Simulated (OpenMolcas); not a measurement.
# VCNSCl3 (V(NCS)Cl3), step by step

Aim: a series of 8 runs (ROHF/ANO-RCC-MB, CASSCF(1,5)/ANO-RCC-VDZP, CASPT2[IPEA 0](1,5)/ANO-RCC-VDZP, SC-NEVPT2(1,5)/ANO-RCC-VDZP, MC-PDFT[tOPBE](1,5)/ANO-RCC-VDZP) of VCNSCl3 (V(NCS)Cl3). 

The results are computed with OpenMolcas 26.06.

1 further run of the same task is left out (it didn't finish).

## 1. The system as given

The species is VCNSCl3 (7 atoms), meant as a doublet with charge 0. As SMILES, `S=C=[N][V]([Cl])([Cl])[Cl]`. The shape comes from GFN2-xTB, which is rough for such elements, and wasn't checked as a minimum.

Bond lengths: V1–N2 1.742 Å, N2–C3 1.194 Å, C3–S4 1.562 Å, V1–Cl5 2.042 Å, V1–Cl6 2.040 Å, V1–Cl7 2.041 Å. Angles: V1–N2–C3 179.9°, N2–V1–Cl5 110.0°, N2–V1–Cl6 109.5°, N2–V1–Cl7 109.3°, Cl5–V1–Cl6 108.9°, Cl5–V1–Cl7 109.2°, Cl6–V1–Cl7 110.0°, N2–C3–S4 180.0°.

## 2. A single-point energy at ROHF/ANO-RCC-MB (DKH2) (run 1)

The input, mol.xyz:

```xyz
7

V     -0.002180    -0.003200    -1.017620
N     -0.000420     0.004130     0.723880
C      0.000010     0.006540     1.918310
S     -0.000210     0.009680     3.480430
Cl     1.916080    -0.000260    -1.716550
Cl    -0.957660     1.663430    -1.704240
Cl    -0.955610    -1.680310    -1.684210
```

The input, step1.inp:

```
* CCl3NSV Hartree-Fock

&GATEWAY
 COORD=mol.xyz
 BASIS=ANO-RCC-MB
 GROUP=NoSym

&SEWARD

&SCF
 UHF
 SPIN=2
 PRORBITALS=1 1

&RASSCF
 FILEORB=$Project.UnaOrb
 SPIN=2
 NACTEL=1 0 0
 INACTIVE=51
 RAS2=1
 OUTORBITALS=Canonical
 ORBLISTING=NoCore
```

On the command line:

```
$ export MOLCAS_MEM=1860
$ pymolcas step1.inp > step1.log
```

The log of the run:

```text
--- Start Module: gateway ---
[...]
--- Stop Module: gateway /rc=_RC_ALL_IS_WELL_ ---
[...]
      Basis functions           64
[...]
--- Start Module: scf ---
[...]
       Convergence after  33 Iterations
[...]
::    Total SCF energy                              -2821.6869088894
[...]
      Total spin, S                                     0.5320252357
[...]
--- Stop Module: scf /rc=_RC_ALL_IS_WELL_ ---
[...]
--- Start Module: rasscf ---
[...]
      Number of active orbitals                  1
[...]
      Spin quantum number                      0.5
[...]
      Active orbitals                            1
[...]
      Number of CSFs                             1
[...]
      Number of root(s) required                 1
[...]
      Convergence after 30 iterations
[...]
      printout of CI-coefficients larger than  0.05 for root  1
      energy=   -2821.684667
      conf/sym  1     Coeff  Weight
             1  u   1.00000 1.00000
      Natural orbitals and occupation numbers for root  1
      sym 1:   1.000000
      ************************************************************************************************************************
      *                                                    Final results                                                     *
[...]
::    RASSCF root number  1 Total energy:  -2821.68466719
[...]
      Total electronic charge=  103.000000
      Total            charge=   -0.000000
[...]
      Dipole Moment (debye):
      Origin of the operator (angstrom)=   -0.0001   -0.0015   -0.4018
                   X=  1.5896E-02               Y=  5.6875E-03               Z=  5.5212E-01           Total=  5.5238E-01
      Quadrupole Moment (debye*angstrom):
[...]
--- Stop Module: rasscf /rc=_RC_ALL_IS_WELL_ ---
[...]
```

It took 19 s on 1 thread of Arm Neoverse V1, shared host; peak memory 0.42 GiB.

## 3. The excited states at CASSCF(1,5)/ANO-RCC-VDZP (DKH2, RICD fitting, 5 states averaged) (run 2)

mol.xyz is that of step 2.

The input, step2.input:

```
&GATEWAY
  Coord=mol.xyz
  Basis=ANO-RCC-MB
  Group=NoSym

&SEWARD

&RASSCF
  FileOrb=$CurrDir/step1.RasOrb
  Spin=2
  Nactel=1 0 0
  Inactive=51
  Ras2=5
  CIRoot=5 5 1
  OrbListing=Nothing
>>> COPY $Project.RunFile RUNFIL1
>>> COPY $Project.RasOrb INPORB

&GATEWAY
  Coord=mol.xyz
  Basis=ANO-RCC-VDZP
  Group=NoSym
  RICD

&SEWARD
>>> COPY $Project.RunFile RUNFIL2

&EXPBAS

&RASSCF
  FileOrb=$Project.ExpOrb
  Spin=2
  Nactel=1 0 0
  Inactive=51
  Ras2=5
  CIRoot=5 5 1
  OrbListing=NoCore
  OrbAppear=Compact
```

On the command line:

```
$ export MOLCAS_MEM=1860
$ pymolcas step2.input > step2.log
```

The log of the run, cut to the lines that bear on the results:

```text
[...]
      Basis functions           64
[...]
      Number of active orbitals                  5
[...]
      Spin quantum number                      0.5
[...]
      Active orbitals                            5
[...]
      Number of CSFs                             5
[...]
      Number of root(s) required                 5
[...]
      Convergence after 15 iterations
[...]
      printout of CI-coefficients larger than  0.05 for root  1
      energy=   -2821.681713
      conf/sym  11111     Coeff  Weight
             1  u0000  -0.84973 0.72204
             2  0u000   0.52717 0.27791
[...]
      Natural orbitals and occupation numbers for root  1
      sym 1:   1.000000   0.000000   0.000000   0.000000   0.000000
      Natural orbitals and occupation numbers for root  2
      sym 1:  -0.000000   1.000000   0.000000  -0.000000   0.000000
      Natural orbitals and occupation numbers for root  3
      sym 1:  -0.000000  -0.000000   0.000000   1.000000   0.000000
[...]
::    RASSCF root number  1 Total energy:  -2821.68171334
::    RASSCF root number  2 Total energy:  -2821.68149245
[...]
      Basis functions          134
[...]
      Convergence after 15 iterations
[...]
      Natural orbitals and occupation numbers for root  2
      sym 1:   0.000000   1.000000   0.000000  -0.000000  -0.000000
      Natural orbitals and occupation numbers for root  3
      sym 1:  -0.000000  -0.000000   1.000000  -0.000000  -0.000000
      Natural orbitals and occupation numbers for root  4
      sym 1:  -0.000000   0.000000  -0.000000   1.000000   0.000000
      Natural orbitals and occupation numbers for root  5
      sym 1:  -0.000000  -0.000000   0.000000   0.000000   1.000000
      ************************************************************************************************************************
      *                                                    Final results                                                     *
[...]
::    RASSCF root number  2 Total energy:  -2822.03189220
::    RASSCF root number  3 Total energy:  -2821.98830075
::    RASSCF root number  4 Total energy:  -2821.98731733
::    RASSCF root number  5 Total energy:  -2821.97678214
[...]
      Dipole Moment (debye):
      Origin of the operator (angstrom)=   -0.0001   -0.0015   -0.4018
                   X=  2.0428E-02               Y=  1.4053E-02               Z=  7.3844E-01           Total=  7.3886E-01
      Quadrupole Moment (debye*angstrom):
[...]
```

Wall time 50 s (1 thread of Arm Neoverse V1, shared host); peak memory 0.42 GiB.

The roots found:

```
excited state  energy (eV)
            1        0.009
            2        1.195
            3        1.222
            4        1.509
```


## 4. A single-point energy at CASPT2[IPEA 0](1,5)/ANO-RCC-VDZP (DKH2, RICD fitting, ipea shift 0 Eh, pt2 variant SS) (run 7)

mol.xyz is that of step 3.

The input, step7.inp:

```
* CCl3NSV CASPT2

&GATEWAY
  Coord = mol.xyz
  Basis = ANO-RCC-VDZP
  Group = NoSym
  RICD

&SEWARD

&RASSCF
  FileOrb = $CurrDir/step2.RasOrb
  Spin = 2
  Nactel = 1 0 0
  Inactive = 51
  Ras2 = 5
  OrbListing = NoCore
  OrbAppear = Compact

&CASPT2
  IPEA = 0
  Imaginary = 0.2
```

On the command line:

```
$ export MOLCAS_MEM=1860
$ pymolcas step7.inp > step7.log
```

The log of the run, cut to the lines that bear on the results:

```text
--- Start Module: gateway ---
[...]
--- Stop Module: gateway /rc=_RC_ALL_IS_WELL_ ---
[...]
      Basis functions          134
[...]
--- Start Module: rasscf ---
[...]
      Number of active orbitals                  5
[...]
      Spin quantum number                      0.5
[...]
      Active orbitals                            5
[...]
      Number of CSFs                             5
[...]
      Number of root(s) required                 1
[...]
 ###    WARNING: Problems in orbital optimization.                           ###
 ###############################################################################
  Warning: In symmetry  1, orbital p=  56 has diagonal density matrix element D(p,p) close to zero. D(p,p)=  9.502088E-08
[...]
 ###    WARNING: Problems in orbital optimization.                           ###
 ###############################################################################
  Warning: In symmetry  1, orbital p=  56 has diagonal density matrix element D(p,p) close to zero. D(p,p)=  1.220268E-07
[...]
      Convergence after 46 iterations
[...]
      printout of CI-coefficients larger than  0.05 for root  1
      energy=   -2822.037293
      conf/sym  11111     Coeff  Weight
             2  0u000   1.00000 1.00000
      Natural orbitals and occupation numbers for root  1
      sym 1:  -0.000000   1.000000   0.000000   0.000000   0.000000
      ************************************************************************************************************************
      *                                                    Final results                                                     *
[...]
::    RASSCF root number  1 Total energy:  -2822.03729317
[...]
      Total electronic charge=  103.000000
      Total            charge=   -0.000000
[...]
      Dipole Moment (debye):
      Origin of the operator (angstrom)=   -0.0001   -0.0015   -0.4018
                   X=  1.7135E-02               Y=  7.8954E-03               Z=  5.9859E-01           Total=  5.9889E-01
      Quadrupole Moment (debye*angstrom):
[...]
--- Stop Module: rasscf /rc=_RC_ALL_IS_WELL_ ---
[...]
--- Start Module: caspt2 ---
[...]
      E2 (Variational):          -1.2942344840
      Total energy:           -2823.3315276593
[...]
      Reference weight:           0.65254
[...]
::    CASPT2 Root  1     Total energy:  -2823.33152766
[...]
--- Stop Module: caspt2 /rc=_RC_ALL_IS_WELL_ ---
[...]
```

Run time: 71 s. Hardware: 1 thread of Arm Neoverse V1, shared host; peak memory 0.2 GiB.

## 5. The energy at SC-NEVPT2(1,5)/ANO-RCC-VDZP (DKH2, RICD fitting, pt2 variant SC-NEVPT2) (run 8)

mol.xyz is that of step 4.

The input, step8.inp:

```
* CCl3NSV NEVPT2

&GATEWAY
 Coord=mol.xyz
 Basis=ANO-RCC-VDZP
 Group=NoSym
 RICD

&SEWARD

&RASSCF
 FileOrb=$CurrDir/step2.RasOrb
 Spin=2
 Nactel=1 0 0
 Inactive=51
 Ras2=5
 OrbListing=NoCore
 OrbAppear=Compact

&CASPT2
 SC-NEVPT2
```

On the command line:

```
$ export MOLCAS_MEM=1860
$ pymolcas step8.inp > step8.log
```

The log of the run, cut to the lines that bear on the results:

```text
--- Start Module: gateway ---
[...]
--- Stop Module: gateway /rc=_RC_ALL_IS_WELL_ ---
[...]
      Basis functions          134
[...]
--- Start Module: rasscf ---
[...]
      Number of active orbitals                  5
[...]
      Spin quantum number                      0.5
[...]
      Active orbitals                            5
[...]
      Number of CSFs                             5
[...]
      Number of root(s) required                 1
[...]
 ###    WARNING: Problems in orbital optimization.                           ###
 ###############################################################################
  Warning: In symmetry  1, orbital p=  56 has diagonal density matrix element D(p,p) close to zero. D(p,p)=  9.502088E-08
[...]
 ###    WARNING: Problems in orbital optimization.                           ###
 ###############################################################################
  Warning: In symmetry  1, orbital p=  56 has diagonal density matrix element D(p,p) close to zero. D(p,p)=  1.220268E-07
[...]
      Convergence after 46 iterations
[...]
      printout of CI-coefficients larger than  0.05 for root  1
      energy=   -2822.037293
      conf/sym  11111     Coeff  Weight
             2  0u000   1.00000 1.00000
      Natural orbitals and occupation numbers for root  1
      sym 1:  -0.000000   1.000000   0.000000   0.000000   0.000000
      ************************************************************************************************************************
      *                                                    Final results                                                     *
[...]
::    RASSCF root number  1 Total energy:  -2822.03729317
[...]
      Total electronic charge=  103.000000
      Total            charge=   -0.000000
[...]
      Dipole Moment (debye):
      Origin of the operator (angstrom)=   -0.0001   -0.0015   -0.4018
                   X=  1.7135E-02               Y=  7.8954E-03               Z=  5.9859E-01           Total=  5.9889E-01
      Quadrupole Moment (debye*angstrom):
[...]
--- Stop Module: rasscf /rc=_RC_ALL_IS_WELL_ ---
[...]
--- Start Module: caspt2 ---
[...]
      E2 (Variational):          -1.2512358347
[...]
      E2 (Variational):          -1.2511737301
      Total energy:           -2823.2884669053
[...]
      Reference weight:           0.67113
[...]
::    SC-NEVPT2 Root  1     Total energy:  -2823.28846691
[...]
--- Stop Module: caspt2 /rc=_RC_ALL_IS_WELL_ ---
[...]
```

Wall time 70 s (1 thread of Arm Neoverse V1, shared host); peak memory 0.2 GiB.

## 6. All runs side by side

```
run                                                                                                                         level  integral approximation       task   energy (Eh)  dipole moment (D) of the reference  wall time
  1                                                                                                        ROHF/ANO-RCC-MB (DKH2)                    none     energy  -2821.684667                                0.55       19 s
  2                                                              CASSCF(1,5)/ANO-RCC-VDZP (DKH2, RICD fitting, 5 states averaged)                    RICD    excited  -2822.032233                                0.60       50 s
  3                                            CASSCF(1,5)/ANO-RCC-VDZP (DKH2, RICD fitting, multiplet size 2, 5 states averaged)                    RICD  magnetism  -2822.032233                                   –       26 s
  4  CASPT2[IPEA 0](1,5)/ANO-RCC-VDZP (DKH2, RICD fitting, ipea shift 0 Eh, multiplet size 2, pt2 variant XMS, 5 states averaged)                    RICD  magnetism  -2823.354094                                   –       53 s
  5                                 SC-NEVPT2(1,5)/ANO-RCC-VDZP (DKH2, RICD fitting, pt2 variant QD-SC-NEVPT2, 5 states averaged)                    RICD    excited  -2823.294761                                0.60       45 s
  6                                                      MC-PDFT[tOPBE](1,5)/ANO-RCC-VDZP (DKH2, RICD fitting, 5 states averaged)                    RICD    excited  -2826.479646                                0.60       37 s
  7                                        CASPT2[IPEA 0](1,5)/ANO-RCC-VDZP (DKH2, RICD fitting, ipea shift 0 Eh, pt2 variant SS)                    RICD     energy  -2823.331528                                0.60       71 s
  8                                                       SC-NEVPT2(1,5)/ANO-RCC-VDZP (DKH2, RICD fitting, pt2 variant SC-NEVPT2)                    RICD     energy  -2823.288467                                0.60       70 s
```

## 7. Summary of results

| quantity | value |
| --- | --- |
| run 8, SC-NEVPT2(1,5)/ANO-RCC-VDZP: total energy | -2823.28847 Eh |
| run 8, SC-NEVPT2(1,5)/ANO-RCC-VDZP: dipole moment (CASSCF density) | 0.60 D |

**Reading.** In run 1 the basis is minimal, so the values are rough. All runs together took 6.2 min, the longest 71 s.
